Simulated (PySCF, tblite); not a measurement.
# F₃H₃OSi₂: changes of charge, part 2 of 2

tblite 0.8.0 and PySCF 2.14.0. Atoms count from 0. The steps go on from the part before.

## Step 14: Changes of charge: B3LYP-D3(BJ)/ma-def2-SVP

This step combines the energies above: geometries from BP86-D3(BJ)/def2-SVP, zero-point and thermal terms from GFN2-xTB.

Job settings and geometry (Å):

```
{"job": {"kind": "rx", "dirs": [1], "deep": 3, "geom": {"xc": "BP86", "basis": "def2-SVP", "d3": "d3bj", "grid": 1}, "level": {"xc": "B3LYP", "basis": "ma-def2-SVP", "d3": "d3bj", "solvents": ["N,N-dimethylformamide"]}}, "charge": 0, "multiplicity": 1}
Si     0.119924     1.465578    -0.471900
F      1.525699     1.848236    -1.156737
F     -0.955224     1.210398    -1.646822
F     -0.368731     2.730634     0.392964
O      0.267041     0.153979     0.474772
Si    -0.071529    -1.499010     0.564290
H      0.519378    -1.997061     1.844999
H     -1.557019    -1.704938     0.556039
H      0.547726    -2.201528    -0.607774
```

Output (the driver's rows laid out field by field):

```text
ionisation and electron attachment, B3LYP-D3(BJ)/ma-def2-SVP // BP86-D3(BJ)/def2-SVP

row 1
  change                  oxidation
  charge                  1
  multiplicity            2
  vertical_ev             12.0672
  vertical_s2             0.76
  formula                 F3H3OSi2
  smiles                  F[Si](F)(F)[O+][SiH3]
  kept                    yes
  pieces                  1
  point_group             C1
  adiabatic_electronic_ev 11.4138
  adiabatic_ev            11.299
  free_energy_ev          11.2873
  s2                      0.76
  bonds_moved             0 4 1.624 1.704; 5 6 1.496 1.57; 5 7 1.5 1.568; 4 5 1.69 1.631
  spin_on                 6 H 0.338; 7 H 0.332; 4 O 0.252; 5 Si 0.083
  charge_moved            7 H 0.221; 6 H 0.213; 5 Si 0.165; 4 O 0.139
  vertical_back_ev        10.509
  relaxation_parent_ev    0.9048
  relaxation_ion_ev       0.6534
  reorganisation_ev       1.5582
  solution                solvent N,N-dimethylformamide, absolute_potential_v 8.698, solvation_parent_kj -10.73, solvation_ion_kj -260.55
```

It took 2.2 min on 1 thread of AMD EPYC 7R43, shared host; peak memory 0.57 GiB.

Energy taken up on oxidation, or given off on reduction (eV; adiabatic with zero-point energy):

| change | product | vertical | adiabatic | free energy | reorganisation | ⟨S²⟩ |
| --- | --- | --- | --- | --- | --- | --- |
| oxidation (multiplicity 2) | F[Si](F)(F)[O+][SiH3] | 12.07 | 11.30 | 11.29 | 1.56 | 0.76 |

On oxidation to multiplicity 2 charge changes most on H7 (+0.22 e), H6 (+0.21 e), Si5 (+0.17 e); the spin sits on H6 (0.34), H7 (0.33), O4 (0.25); the bond Si0–O4 goes from 1.624 to 1.704 Å; the absolute potential is 8.70 V in N,N-dimethylformamide.

## Step 15: Single point (F3H3OSi2): BP86-D3(BJ)/def2-SVP

Geometry: BP86-D3(BJ)/def2-SVP.

Job settings and geometry (Å):

```
{"job": {"kind": "sp", "xc": "BP86", "basis": "def2-SVP", "d3": "d3bj", "grid": 2}, "charge": 0, "multiplicity": 1}
Si     0.119924     1.465578    -0.471900
F      1.525699     1.848236    -1.156737
F     -0.955224     1.210398    -1.646822
F     -0.368731     2.730634     0.392964
O      0.267041     0.153979     0.474772
Si    -0.071529    -1.499010     0.564290
H      0.519378    -1.997061     1.844999
H     -1.557019    -1.704938     0.556039
H      0.547726    -2.201528    -0.607774
```

What it wrote:

```text
coarse grid: 9456 points
cycle   1  E = -954.9667320656  dE =  5.957e-01  |g| = 1.193e+00  |ddm| = 3.150e+00
cycle   2  E = -954.2684645142  dE =  6.983e-01  |g| = 2.296e+00  |ddm| = 2.472e+00
cycle   3  E = -955.2075819957  dE = -9.391e-01  |g| = 2.035e-01  |ddm| = 1.742e+00
cycle   4  E = -955.2140200681  dE = -6.438e-03  |g| = 1.129e-01  |ddm| = 2.278e-01
cycle   5  E = -955.2161953901  dE = -2.175e-03  |g| = 1.079e-02  |ddm| = 6.994e-02
cycle   6  E = -955.2162327405  dE = -3.735e-05  |g| = 2.593e-03  |ddm| = 1.615e-02
cycle   7  E = -955.2162343461  dE = -1.606e-06  |g| = 1.035e-03  |ddm| = 3.478e-03
final grid: 85992 points
cycle   8  E = -955.3824571982  dE = -1.116e-05  |g| = 7.807e-03  |ddm| = 1.446e-02
cycle   9  E = -955.3824165007  dE =  4.070e-05  |g| = 1.687e-02  |ddm| = 1.595e-02
cycle  10  E = -955.3824676671  dE = -5.117e-05  |g| = 8.300e-04  |ddm| = 1.137e-02
cycle  11  E = -955.3824678032  dE = -1.360e-07  |g| = 2.012e-04  |ddm| = 6.843e-04
cycle  12  E = -955.3824678100  dE = -6.864e-09  |g| = 4.486e-05  |ddm| = 1.847e-04
converged SCF energy = -955.3824678100
```

Run time: 5 s. Hardware: 1 thread of AMD EPYC 7R43, shared host; peak memory 0.43 GiB.

## Step 16: Single point (F₃H₃OSi₂+ (doublet)): BP86-D3(BJ)/def2-SVP

Geometry: BP86-D3(BJ)/def2-SVP, that of another charge or spin state.

Settings changed since step 15:

```diff
@@ -1,2 +1,2 @@
-{"job": {"kind": "sp", "xc": "BP86", "basis": "def2-SVP", "d3": "d3bj", "grid": 2}, "charge": 0, "multiplicity": 1}
+{"job": {"kind": "sp", "xc": "BP86", "basis": "def2-SVP", "d3": "d3bj", "grid": 2}, "charge": 1, "multiplicity": 2}
 Si     0.119924     1.465578    -0.471900
```

What it wrote:

```text
final grid: 85992 points
cycle   1  E = -954.9464286921  dE =  1.010e-02  |g| = 1.425e-01  |ddm| = 8.647e-01
cycle   2  E = -954.8653859824  dE =  8.104e-02  |g| = 3.863e-01  |ddm| = 8.976e-01
cycle   3  E = -954.9466457119  dE = -8.126e-02  |g| = 1.310e-01  |ddm| = 4.830e-01
cycle   4  E = -954.9477456833  dE = -1.100e-03  |g| = 1.050e-01  |ddm| = 8.135e-01
cycle   5  E = -954.9559464863  dE = -8.201e-03  |g| = 7.809e-02  |ddm| = 8.028e-01
cycle   6  E = -954.9577697990  dE = -1.823e-03  |g| = 6.671e-02  |ddm| = 2.250e-01
cycle   7  E = -954.9592865221  dE = -1.517e-03  |g| = 4.695e-02  |ddm| = 1.288e-01
cycle   8  E = -954.9588697841  dE =  4.167e-04  |g| = 5.080e-02  |ddm| = 1.461e-01
cycle   9  E = -954.9378013281  dE =  2.107e-02  |g| = 1.420e-01  |ddm| = 8.423e-01
cycle  10  E = -954.9349458456  dE =  2.855e-03  |g| = 1.505e-01  |ddm| = 7.698e-02
cycle  11  E = -954.9400871801  dE = -5.141e-03  |g| = 1.359e-01  |ddm| = 1.662e-01
...
cycle 153  E = -954.9611150358  dE = -3.118e-06  |g| = 5.673e-04  |ddm| = 1.891e-03
cycle 154  E = -954.9611162329  dE = -1.197e-06  |g| = 8.833e-04  |ddm| = 1.584e-03
cycle 155  E = -954.9611168029  dE = -5.700e-07  |g| = 1.310e-03  |ddm| = 1.557e-03
cycle 156  E = -954.9611195750  dE = -2.772e-06  |g| = 5.432e-04  |ddm| = 1.980e-03
cycle 157  E = -954.9611210752  dE = -1.500e-06  |g| = 6.238e-04  |ddm| = 1.454e-03
cycle 158  E = -954.9611226214  dE = -1.546e-06  |g| = 4.979e-04  |ddm| = 1.413e-03
cycle 159  E = -954.9611235760  dE = -9.546e-07  |g| = 8.238e-04  |ddm| = 1.744e-03
cycle 160  E = -954.9611192133  dE =  4.363e-06  |g| = 2.735e-03  |ddm| = 2.995e-03
not converged; second-order solver
second-order solver failed: KeyError
SCF not converged, last energy = -954.9611192133
```

Run time: 2.6 min. Hardware: 1 thread of AMD EPYC 7R43, shared host; peak memory 0.8 GiB.

Diagnosis: After 160 cycles the gradient is still 2.7e-03. The remedy is to try a level shift, damping or smearing: with standard settings such a stall mostly means levels near the gap that swap their filling. Numbers printed on the way are no properties of the molecule.

## Step 17: Single point (F₃H₃OSi₂): BP86-D3(BJ)/def2-SVP

Geometry: BP86-D3(BJ)/def2-SVP, that of another charge or spin state.

Job settings and geometry (Å):

```
{"job": {"kind": "sp", "xc": "BP86", "basis": "def2-SVP", "d3": "d3bj", "grid": 2}, "charge": 0, "multiplicity": 1}
Si     0.091548     1.609968    -0.581285
F      1.603851     1.807862    -1.034419
F     -0.937287     1.654260    -1.795662
F     -0.319994     2.560717     0.623422
O     -0.012763     0.014851     0.008061
Si     0.005318    -1.570341     0.390755
H      0.389337    -1.658687     1.910038
H     -1.423276    -1.913105     0.938632
H      0.653293    -2.501043    -0.562651
```

What it wrote:

```text
coarse grid: 9456 points
cycle   1  E = -954.9276858687  dE =  6.313e-01  |g| = 1.199e+00  |ddm| = 3.182e+00
cycle   2  E = -954.1646043765  dE =  7.631e-01  |g| = 2.359e+00  |ddm| = 2.636e+00
cycle   3  E = -955.1715278564  dE = -1.007e+00  |g| = 2.432e-01  |ddm| = 1.928e+00
cycle   4  E = -955.1819577746  dE = -1.043e-02  |g| = 1.138e-01  |ddm| = 2.810e-01
cycle   5  E = -955.1841064343  dE = -2.149e-03  |g| = 1.511e-02  |ddm| = 7.221e-02
cycle   6  E = -955.1841921636  dE = -8.573e-05  |g| = 3.505e-03  |ddm| = 2.629e-02
cycle   7  E = -955.1841964113  dE = -4.248e-06  |g| = 9.968e-04  |ddm| = 5.704e-03
final grid: 85992 points
cycle   8  E = -955.3512883334  dE = -1.090e-05  |g| = 7.816e-03  |ddm| = 1.490e-02
cycle   9  E = -955.3512456866  dE =  4.265e-05  |g| = 1.704e-02  |ddm| = 1.753e-02
cycle  10  E = -955.3512992842  dE = -5.360e-05  |g| = 8.650e-04  |ddm| = 1.240e-02
cycle  11  E = -955.3512994547  dE = -1.705e-07  |g| = 2.338e-04  |ddm| = 9.131e-04
cycle  12  E = -955.3512994634  dE = -8.637e-09  |g| = 5.889e-05  |ddm| = 1.783e-04
converged SCF energy = -955.3512994634
```

Wall time 5 s (1 thread of AMD EPYC 7R43, shared host); peak memory 0.42 GiB.

## Step 18: Single point (F3H3OSi2+ (doublet), F[Si](F)(F)[O+][SiH3]): BP86-D3(BJ)/def2-SVP

Geometry: BP86-D3(BJ)/def2-SVP.

Settings changed since step 17:

```diff
@@ -1,2 +1,2 @@
-{"job": {"kind": "sp", "xc": "BP86", "basis": "def2-SVP", "d3": "d3bj", "grid": 2}, "charge": 0, "multiplicity": 1}
+{"job": {"kind": "sp", "xc": "BP86", "basis": "def2-SVP", "d3": "d3bj", "grid": 2}, "charge": 1, "multiplicity": 2}
 Si     0.091548     1.609968    -0.581285
```

What it wrote:

```text
final grid: 85992 points
cycle   1  E = -954.9774224184  dE =  1.946e-10  |g| = 2.028e-05  |ddm| = 3.899e-05
converged SCF energy = -954.9774224184
```

Wall time 17 s (1 thread of AMD EPYC 7R43, shared host); peak memory 0.43 GiB.

## Step 19: Single point (F₃H₃OSi₂): BP86-D3(BJ)/def2-SVP in N,N-dimethylformamide

Geometry: BP86-D3(BJ)/def2-SVP.

Job settings and geometry (Å):

```
{"job": {"kind": "sp", "xc": "BP86", "basis": "def2-SVP", "d3": "d3bj", "grid": 2, "solvent": "N,N-dimethylformamide"}, "charge": 0, "multiplicity": 1}
Si     0.119924     1.465578    -0.471900
F      1.525699     1.848236    -1.156737
F     -0.955224     1.210398    -1.646822
F     -0.368731     2.730634     0.392964
O      0.267041     0.153979     0.474772
Si    -0.071529    -1.499010     0.564290
H      0.519378    -1.997061     1.844999
H     -1.557019    -1.704938     0.556039
H      0.547726    -2.201528    -0.607774
```

What it wrote:

```text
final grid: 85992 points
cycle   1  E = -955.3853445419  dE = -1.229e-04  |g| = 1.567e-02  |ddm| = 5.215e-02
cycle   2  E = -955.3852670353  dE =  7.751e-05  |g| = 2.737e-02  |ddm| = 3.101e-02
cycle   3  E = -955.3853891018  dE = -1.221e-04  |g| = 1.655e-03  |ddm| = 1.811e-02
cycle   4  E = -955.3853895380  dE = -4.362e-07  |g| = 1.047e-03  |ddm| = 2.122e-03
cycle   5  E = -955.3853897341  dE = -1.961e-07  |g| = 1.578e-04  |ddm| = 7.375e-04
cycle   6  E = -955.3853897396  dE = -5.530e-09  |g| = 4.634e-05  |ddm| = 2.066e-04
converged SCF energy = -955.3853897396
```

Wall time 2.1 s (1 thread of AMD EPYC 7R43, shared host); peak memory 0.53 GiB.

## Step 20: Single point (F3H3OSi2+ (doublet), F[Si](F)(F)[O+][SiH3]): BP86-D3(BJ)/def2-SVP in N,N-dimethylformamide

Geometry: BP86-D3(BJ)/def2-SVP.

Job settings and geometry (Å):

```
{"job": {"kind": "sp", "xc": "BP86", "basis": "def2-SVP", "d3": "d3bj", "grid": 2, "solvent": "N,N-dimethylformamide"}, "charge": 1, "multiplicity": 2}
Si     0.091548     1.609968    -0.581285
F      1.603851     1.807862    -1.034419
F     -0.937287     1.654260    -1.795662
F     -0.319994     2.560717     0.623422
O     -0.012763     0.014851     0.008061
Si     0.005318    -1.570341     0.390755
H      0.389337    -1.658687     1.910038
H     -1.423276    -1.913105     0.938632
H      0.653293    -2.501043    -0.562651
```

What it wrote:

```text
final grid: 85992 points
cycle   1  E = -955.0705399759  dE = -9.192e-04  |g| = 5.640e-02  |ddm| = 1.606e-01
cycle   2  E = -955.0594092689  dE =  1.113e-02  |g| = 1.652e-01  |ddm| = 1.879e-01
cycle   3  E = -955.0717189754  dE = -1.231e-02  |g| = 3.434e-02  |ddm| = 1.436e-01
cycle   4  E = -955.0721439099  dE = -4.249e-04  |g| = 3.298e-03  |ddm| = 2.350e-02
cycle   5  E = -955.0721490869  dE = -5.177e-06  |g| = 2.129e-03  |ddm| = 6.342e-03
cycle   6  E = -955.0721512027  dE = -2.116e-06  |g| = 8.439e-04  |ddm| = 1.841e-03
cycle   7  E = -955.0721514874  dE = -2.847e-07  |g| = 3.815e-04  |ddm| = 6.778e-04
cycle   8  E = -955.0721515464  dE = -5.899e-08  |g| = 3.495e-05  |ddm| = 3.204e-04
cycle   9  E = -955.0721515472  dE = -8.324e-10  |g| = 9.329e-06  |ddm| = 6.015e-05
converged SCF energy = -955.0721515472
```

It took 3.8 s on 1 thread of AMD EPYC 7R43, shared host; peak memory 0.53 GiB.

## Step 21: Changes of charge: BP86-D3(BJ)/def2-SVP

This step combines the energies above: geometries from BP86-D3(BJ)/def2-SVP, zero-point and thermal terms from GFN2-xTB.

Job settings and geometry (Å):

```
{"job": {"kind": "rx", "dirs": [1], "deep": 3, "geom": {"xc": "BP86", "basis": "def2-SVP", "d3": "d3bj", "grid": 1}, "level": {"xc": "BP86", "basis": "def2-SVP", "d3": "d3bj", "solvents": ["N,N-dimethylformamide"]}}, "charge": 0, "multiplicity": 1}
Si     0.119924     1.465578    -0.471900
F      1.525699     1.848236    -1.156737
F     -0.955224     1.210398    -1.646822
F     -0.368731     2.730634     0.392964
O      0.267041     0.153979     0.474772
Si    -0.071529    -1.499010     0.564290
H      0.519378    -1.997061     1.844999
H     -1.557019    -1.704938     0.556039
H      0.547726    -2.201528    -0.607774
```

Output (the driver's rows laid out field by field):

```text
ionisation and electron attachment, BP86-D3(BJ)/def2-SVP // BP86-D3(BJ)/def2-SVP

row 1
  change                  oxidation
  charge                  1
  multiplicity            2
  vertical_s2             0.753
  formula                 F3H3OSi2
  smiles                  F[Si](F)(F)[O+][SiH3]
  kept                    yes
  pieces                  1
  point_group             C1
  adiabatic_electronic_ev 11.0218
  adiabatic_ev            10.9071
  free_energy_ev          10.8953
  s2                      0.754
  bonds_moved             0 4 1.624 1.704; 5 6 1.496 1.57; 5 7 1.5 1.568; 4 5 1.69 1.631
  spin_on                 6 H 0.295; 7 H 0.29; 4 O 0.288; 5 Si 0.099
  charge_moved            7 H 0.203; 6 H 0.195; 5 Si 0.153; 4 O 0.152
  vertical_back_ev        10.1737
  relaxation_parent_ev    0.8481
  solution                solvent N,N-dimethylformamide, absolute_potential_v 8.3971, solvation_parent_kj -7.67, solvation_ion_kj -248.71
```

It took 3.1 min on 1 thread of AMD EPYC 7R43, shared host; peak memory 0.51 GiB.

Warnings kept with the result: an SCF of a piece did not converge or was refused.

## Step 22: Results

This closing draws on all 2 parts.

```
                                    quantity                                  value
   strongest single infrared mode (GFN2-xTB)                  1201 cm⁻¹, 747 km/mol
                zero-point energy (GFN2-xTB)                          23.2 kcal/mol
                                 point group                                     C1
        rotational constants (main isotopes)                   3.75, 1.33, 1.33 GHz
ionisation energy (B3LYP-D3(BJ)/ma-def2-SVP)  vertical 12.07 eV, adiabatic 11.30 eV
                                        runs     1 failed, 0 ended on unsound input
```

In words: No mode is imaginary among the 21: a minimum at this level. The strongest single mode, at 1201 cm⁻¹, moves mainly O4. Unscaled tight-binding wavenumbers are off by several per cent, some by more. Its intensities can rank the bands wrongly. Relaxing lowered the energy by 0.253 eV in 10 steps; the close pair that moved most is Si0–O4, from 1.573 to 1.624 Å (BP86/def2-SVP). At B3LYP-D3(BJ)/ma-def2-SVP, relaxation with the zero-point term after oxidation moves the energy taken up from 12.07 eV (vertical) to 11.30 eV (adiabatic, with zero-point energy).
